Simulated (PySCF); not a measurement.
# C2H5GeSi (SMILES [SiH2]C#[C][GeH3]): UPBE0/cc-pVDZ

Aim: the vertical ionisation energy of C2H5GeSi at UPBE0/cc-pVDZ, from 2 runs. 

The results are computed with PySCF 2.14.0.

1 further run of the same task is left out (set aside as unsound or not needed).

### Step 1. The molecule

The species is C2H5GeSi (9 atoms), meant as a doublet with charge 0. As SMILES, `[SiH2]C#[C][GeH3]`. The shape is that of a PBE0-D4/def2-TZVP optimisation.

Bond lengths: Si1–C2 1.801 Å, C2–C3 1.218 Å, C3–Ge4 1.901 Å, Si1–H5 1.484 Å, Si1–H6 1.484 Å, Ge4–H7 1.533 Å, Ge4–H8 1.533 Å, Ge4–H9 1.533 Å. Some angles: Si1–C2–C3 174.7°, C2–C3–Ge4 179.2°, C2–Si1–H5 111.7°, C2–Si1–H6 111.7°, C3–Ge4–H7 108.6°, C3–Ge4–H8 108.5°, C3–Ge4–H9 108.5°, H5–Si1–H6 112.4°, H7–Ge4–H8 110.3°, H7–Ge4–H9 110.3°.

### Step 2. A single-point energy at UPBE0/cc-pVDZ

Contents of input.xyz:

```xyz
9

Si     0.082100     2.336500    -1.455900
C      0.032400     0.807000    -0.505500
C      0.108500    -0.236500     0.118500
Ge     0.202100    -1.863500     1.097100
H     -0.734500     2.241800    -2.691100
H     -0.281900     3.510600    -0.624700
H      1.629300    -2.414600     0.994600
H     -0.796600    -2.855500     0.490500
H     -0.152800    -1.572100     2.559500
```

Contents of run.py:

```python
# [SiH2]C#[C][GeH3]
from pyscf import gto, dft

mol = gto.Mole()
mol.atom = 'input.xyz'
mol.max_memory = 1860
mol.basis = 'cc-pvdz'
mol.spin = 1
mol.verbose = 3
mol.build()

ks = dft.UKS(mol, xc='pbe0')
ks.grids.level = 5
ks.conv_tol = 1e-10
ks.kernel()
if not ks.converged:
    ks = ks.newton().run(ks.mo_coeff, ks.mo_occ)

e_tot = ks.e_tot
print('Final energy', e_tot)
```

On the command line:

```console
OMP_NUM_THREADS=1 python run.py
```

Output:

```text
converged SCF energy = -2445.08215352303  <S^2> = 0.75844269  2S+1 = 2.0084249
Final energy -2445.0821535230325
```

It took 54 s on 1 thread of Intel Xeon 6975P-C (Granite Rapids), shared host; peak memory 0.53 GiB.

### Step 3. The singlet cation, same level

Contents of run.py:

```python
from pyscf import gto, dft

mol = gto.Mole()
mol.atom = '''
Si     0.155147     4.415345    -2.751252
C      0.061227     1.525009    -0.955257
C      0.205035    -0.446920     0.223933
Ge     0.381914    -3.521505     2.073219
H     -1.388004     4.236388    -5.085442
H     -0.532714     6.634073    -1.180512
H      3.078931    -4.562933     1.879522
H     -1.505356    -5.396113     0.926911
H     -0.288750    -2.970838     4.836754
'''
mol.unit = 'bohr'
mol.verbose = 3
mol.charge = 1
mol.max_memory = 1860
mol.basis = 'cc-pvdz'
mol.build()

mf = dft.RKS(mol)
mf.xc = 'pbe0'
mf.grids.level = 5
mf.conv_tol = 1e-10
mf.kernel()
if not mf.converged:
    mf = mf.newton().run(mf.mo_coeff, mf.mo_occ)

e_tot = mf.e_tot
print('E(%s) = %.9f' % ('PBE0', e_tot))
```

On the command line:

```console
OMP_NUM_THREADS=1 python run.py
```

Output:

```text
converged SCF energy = -2444.78570808028
E(PBE0) = -2444.785708080
```

Run time: 20 s. Hardware: 1 thread of Intel Xeon 6975P-C (Granite Rapids), shared host; peak memory 0.51 GiB.

### Step 4. What came out

At UPBE0/cc-pVDZ:

| quantity | value |
| --- | --- |
| doublet C2H5GeSi: total energy | -2445.08215 Eh |
| doublet C2H5GeSi: dipole moment | 0.60 D |
| doublet C2H5GeSi: HOMO energy (highest over α and β) | -6.06 eV |
| doublet C2H5GeSi: LUMO energy (lowest over α and β) | -2.64 eV |
| doublet C2H5GeSi: ⟨S²⟩ | 0.758 |
| singlet cation: total energy | -2444.78571 Eh |
| singlet cation: HOMO energy | -13.16 eV |
| singlet cation: LUMO energy | -9.88 eV |
| singlet cation: HOMO–LUMO gap | 3.28 eV |
| vertical ionisation energy (to the singlet cation) | 8.067 eV |

Removing an electron at fixed nuclei costs 8.07 eV (778 kJ/mol). Only the singlet of the ionised species was computed; a triplet could lie lower. Mulliken charges (singlet cation) run from -0.12 on C2 to +0.57 on Si1; they depend strongly on the basis.
